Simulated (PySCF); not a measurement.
# As₂FGaH₁₀Si₂, an adsorbate on a surface model (As-capped Ga): NMR shifts, part 2 of 2

PySCF 2.14.0. Atoms count from 0, parts from 1. The steps go on from the part before.

### Step 6. Shielding tensors: 1275 fs

Job settings and geometry (Å):

```
{"job": {"kind": "nmr", "xc": "PBE0", "basis": "pcSseg-1", "pop": false}, "charge": 0, "multiplicity": 1, "parts": [{"atoms": "0-7", "charge": 0, "multiplicity": 1}, {"atoms": "8-15", "charge": 0, "multiplicity": 1}]}
As     0.017984     2.041972     0.865662
Ga     2.003846     0.614147     0.732173
As     2.195710    -2.143238     0.679024
F      3.237911     1.404887    -0.333179
H      0.909195     3.014957     1.639710
H      0.282703     2.740381    -0.485303
H      1.296204    -1.968729    -0.448416
H      3.350823    -2.297182    -0.235926
Si    -1.878110    -1.890891     1.041640
Si    -2.152179    -1.750358    -1.211294
H     -2.312492    -3.145297     1.557879
H     -2.762653    -0.829261     1.466122
H     -0.560750    -1.381964     1.705006
H     -0.865110    -2.267521    -1.718715
H     -3.268777    -2.427516    -1.777670
H     -2.052344    -0.429483    -1.792989
```

Level: GIAO PBE0/pcSseg-1 NMR shielding, non-relativistic, gas phase.

Log:

```text
coarse grid: 64928 points
cycle   1  E = -7079.4331773295  dE = -2.400e+00  |g| = 1.476e+00  |ddm| = 3.724e+00
cycle   2  E = -7078.8679419961  dE =  5.652e-01  |g| = 2.261e+00  |ddm| = 1.935e+00
cycle   3  E = -7079.5519495174  dE = -6.840e-01  |g| = 5.941e-01  |ddm| = 1.590e+00
cycle   4  E = -7079.6051779857  dE = -5.323e-02  |g| = 1.262e-01  |ddm| = 3.812e-01
cycle   5  E = -7079.6065501873  dE = -1.372e-03  |g| = 5.237e-02  |ddm| = 1.126e-01
cycle   6  E = -7079.6068512723  dE = -3.011e-04  |g| = 1.116e-02  |ddm| = 4.811e-02
cycle   7  E = -7079.6068692351  dE = -1.796e-05  |g| = 2.902e-03  |ddm| = 1.360e-02
cycle   8  E = -7079.6068710184  dE = -1.783e-06  |g| = 8.175e-04  |ddm| = 4.810e-03
final grid: 128616 points
cycle   9  E = -7079.6068565343  dE =  4.747e-08  |g| = 1.250e-03  |ddm| = 3.115e-03
cycle  10  E = -7079.6068561482  dE =  3.861e-07  |g| = 1.933e-03  |ddm| = 3.829e-03
cycle  11  E = -7079.6068568446  dE = -6.964e-07  |g| = 1.432e-04  |ddm| = 2.194e-03
cycle  12  E = -7079.6068568477  dE = -3.092e-09  |g| = 2.948e-05  |ddm| = 1.269e-04
cycle  13  E = -7079.6068568478  dE = -1.346e-10  |g| = 5.195e-06  |ddm| = 2.341e-05
converged SCF energy = -7079.6068568478

GIAO shielding tensors (ppm)
atom      isotropic    diamagn.    paramagn.     s11        s22        s33       span
  0 As    1829.636    2879.431   -1049.795   1675.831   1898.511   1914.566    238.736
  1 Ga    1281.423    2639.292   -1357.869    906.876   1250.222   1687.170    780.294
  2 As    1669.511    2878.189   -1208.678   1462.732   1557.151   1988.651    525.919
  3 F      141.237     478.141    -336.904    -52.730    177.961    298.479    351.209
  4 H       28.972      27.902       1.071     22.015     24.312     40.589     18.574
  5 H       28.379      29.515      -1.136     21.842     23.282     40.013     18.171
  6 H       29.818      33.188      -3.370     23.146     25.310     40.998     17.853
  7 H       28.720      29.857      -1.136     21.565     23.310     41.285     19.720
  8 Si     470.399     881.363    -410.964    422.331    459.791    529.074    106.743
  9 Si     479.579     882.734    -403.155    443.720    472.140    522.879     79.159
 10 H       28.784      29.916      -1.132     24.643     26.084     35.625     10.982
 11 H       28.208      30.399      -2.191     25.098     26.260     33.265      8.167
 12 H       26.779      30.010      -3.231     23.129     24.543     32.666      9.537
 13 H       27.974      30.864      -2.891     23.906     27.915     32.099      8.193
 14 H       28.911      30.528      -1.617     24.947     25.763     36.023     11.077
 15 H       28.650      31.856      -3.207     24.579     27.908     33.462      8.884
```

Wall time 76 s (1 thread of Intel Xeon Platinum 8259CL at 2.50GHz, shared host); peak memory 1.2 GiB.

In short: σ As2 1670, As0 1830, Ga1 1281, F3 141.2, H12 26.78, H13 27.97 ppm.

### Step 7. NMR shieldings: 1500 fs

Job settings and geometry (Å):

```
{"job": {"kind": "nmr", "xc": "PBE0", "basis": "pcSseg-1", "pop": false}, "charge": 0, "multiplicity": 1, "parts": [{"atoms": "0-7", "charge": 0, "multiplicity": 1}, {"atoms": "8-15", "charge": 0, "multiplicity": 1}]}
As     0.192475     1.848056     1.280586
Ga     1.906191     0.307315     0.274286
As     2.708522    -2.200129     0.071642
F      3.465367     1.264617     0.711666
H      0.450043     2.939012     0.150096
H     -0.686169     1.284954     0.150970
H      1.676395    -2.332697    -1.138873
H      3.917273    -1.892281    -0.770914
Si    -1.881114    -2.163284     0.589156
Si    -1.681201    -1.319312    -1.546298
H     -3.062801    -2.686841     1.316541
H     -1.243598    -1.215980     1.560217
H     -0.944414    -3.175662     0.374059
H     -0.554167    -1.954001    -2.355413
H     -2.986857    -1.454999    -2.321081
H     -1.393052     0.113184    -1.705337
```

Level: GIAO PBE0/pcSseg-1 NMR shielding, non-relativistic, gas phase.

Log:

```text
coarse grid: 64928 points
cycle   1  E = -7079.4254279198  dE = -2.556e+00  |g| = 1.490e+00  |ddm| = 3.677e+00
cycle   2  E = -7078.5038110050  dE =  9.216e-01  |g| = 2.622e+00  |ddm| = 2.226e+00
cycle   3  E = -7079.5345429242  dE = -1.031e+00  |g| = 6.890e-01  |ddm| = 1.956e+00
cycle   4  E = -7079.6055568697  dE = -7.101e-02  |g| = 1.353e-01  |ddm| = 4.514e-01
cycle   5  E = -7079.6070734795  dE = -1.517e-03  |g| = 5.911e-02  |ddm| = 1.201e-01
cycle   6  E = -7079.6074406978  dE = -3.672e-04  |g| = 1.643e-02  |ddm| = 5.352e-02
cycle   7  E = -7079.6074833172  dE = -4.262e-05  |g| = 4.017e-03  |ddm| = 1.871e-02
cycle   8  E = -7079.6074868795  dE = -3.562e-06  |g| = 9.136e-04  |ddm| = 6.121e-03
final grid: 128616 points
cycle   9  E = -7079.6074531010  dE =  7.534e-08  |g| = 1.357e-03  |ddm| = 3.735e-03
cycle  10  E = -7079.6074525250  dE =  5.760e-07  |g| = 2.133e-03  |ddm| = 4.633e-03
cycle  11  E = -7079.6074536436  dE = -1.119e-06  |g| = 1.503e-04  |ddm| = 2.618e-03
cycle  12  E = -7079.6074536499  dE = -6.345e-09  |g| = 3.210e-05  |ddm| = 1.899e-04
cycle  13  E = -7079.6074536500  dE = -1.346e-10  |g| = 1.017e-05  |ddm| = 2.624e-05
converged SCF energy = -7079.6074536500

GIAO shielding tensors (ppm)
atom      isotropic    diamagn.    paramagn.     s11        s22        s33       span
  0 As    1881.022    2880.215    -999.193   1623.452   1891.517   2128.096    504.644
  1 Ga    1295.597    2636.477   -1340.880    859.306   1283.402   1744.083    884.777
  2 As    1703.726    2879.001   -1175.276   1501.591   1720.688   1888.898    387.308
  3 F      130.256     475.986    -345.730    -72.311    152.377    310.702    383.013
  4 H       28.175      28.244      -0.069     22.034     22.807     39.684     17.650
  5 H       28.896      32.039      -3.143     20.954     24.582     41.152     20.197
  6 H       27.588      29.428      -1.840     20.601     24.895     37.267     16.666
  7 H       28.474      29.099      -0.626     21.234     23.286     40.901     19.667
  8 Si     481.276     882.070    -400.794    424.209    479.407    540.211    116.002
  9 Si     459.854     880.206    -420.352    414.789    472.738    492.035     77.246
 10 H       27.875      29.116      -1.241     24.125     24.775     34.726     10.600
 11 H       28.178      31.601      -3.423     23.662     27.097     33.775     10.112
 12 H       29.048      32.160      -3.113     24.630     28.398     34.116      9.487
 13 H       27.106      28.977      -1.871     23.399     26.580     31.340      7.941
 14 H       27.086      27.532      -0.447     23.664     24.227     33.366      9.703
 15 H       27.639      30.600      -2.961     23.496     27.463     31.958      8.463
```

Run time: 76 s. Hardware: 1 thread of Intel Xeon Platinum 8259CL at 2.50GHz, shared host; peak memory 1.2 GiB.

In short: σ As2 1704, As0 1881, Ga1 1296, F3 130.3, H14 27.09, H13 27.11 ppm.

### Step 8. Side by side: NMR shifts

Shifts (ppm) of some atoms, chosen among heavy atoms and hydrogens apart, with basis size and wall time:

| frame | H10 | H7 | As0 | As2 | F3 | Si8 | Si9 | functions | time |
| --- | --- | --- | --- | --- | --- | --- | --- | --- | --- |
| 375 fs | 3.43 | 0.98 | 174 | 127 | 0.1 | -96.5 | -107.8 | 238 | 1.7 min |
| 600 fs | 4.92 | 5.20 | 312 | 349 | 4.3 | -110.2 | -109.1 | 238 | 72 s |
| 825 fs | 2.59 | 2.60 | 252 | 82 | 44.0 | -121.7 | -110.4 | 238 | 75 s |
| 1050 fs | 5.68 | 2.40 | 76 | 23 | -6.6 | -107.8 | -121.9 | 238 | 80 s |
| 1275 fs | 2.93 | 3.00 | 159 | 319 | 29.7 | -121.2 | -130.4 | 238 | 76 s |
| 1500 fs | 3.84 | 3.24 | 108 | 285 | 40.7 | -132.1 | -110.7 | 238 | 76 s |

### Step 9. Summary of results

This closing draws on all 2 parts.

```
                                        quantity                                                           value
   1H shifts against TMS (PBE0/pcSseg-1, 375 fs)  4.82, 4.35, 4.13, 4.10, 3.80, 3.77, 3.43, 2.33, 1.29, 0.98 ppm
75As shifts against AsH3 (PBE0/pcSseg-1, 375 fs)                                                    174, 127 ppm
19F shifts against CFCl3 (PBE0/pcSseg-1, 375 fs)                                                         0.1 ppm
 29Si shifts against TMS (PBE0/pcSseg-1, 375 fs)                                               -96.5, -107.8 ppm
        shieldings of Ga (PBE0/pcSseg-1, 375 fs)                                                  Ga1 1305.3 ppm
                       range of the shift of As2                                                   23 to 349 ppm
```

What this shows: Shifts at one fixed geometry are not the observed spectrum, which averages over the motion. In the first frame run (375 fs): Shielding is most anisotropic at Ga1 (span 828 ppm, paramagnetic term -1335 ppm). Among the atoms with a shift in every run: In ppm, As2 moves most: its shift spreads over 326 ppm, from 23 (1050 fs) to 349 (600 fs). Tight-binding geometries are rough for metal atoms; that holds for every run here that uses one unrelaxed. Spin-orbit coupling is left out, which matters for shieldings and couplings at and beside the heavy atoms. A capped cluster stands for the solid here, so long-range fields and strain are missing, and bands or shifts of the capping hydrogens have no counterpart in it.
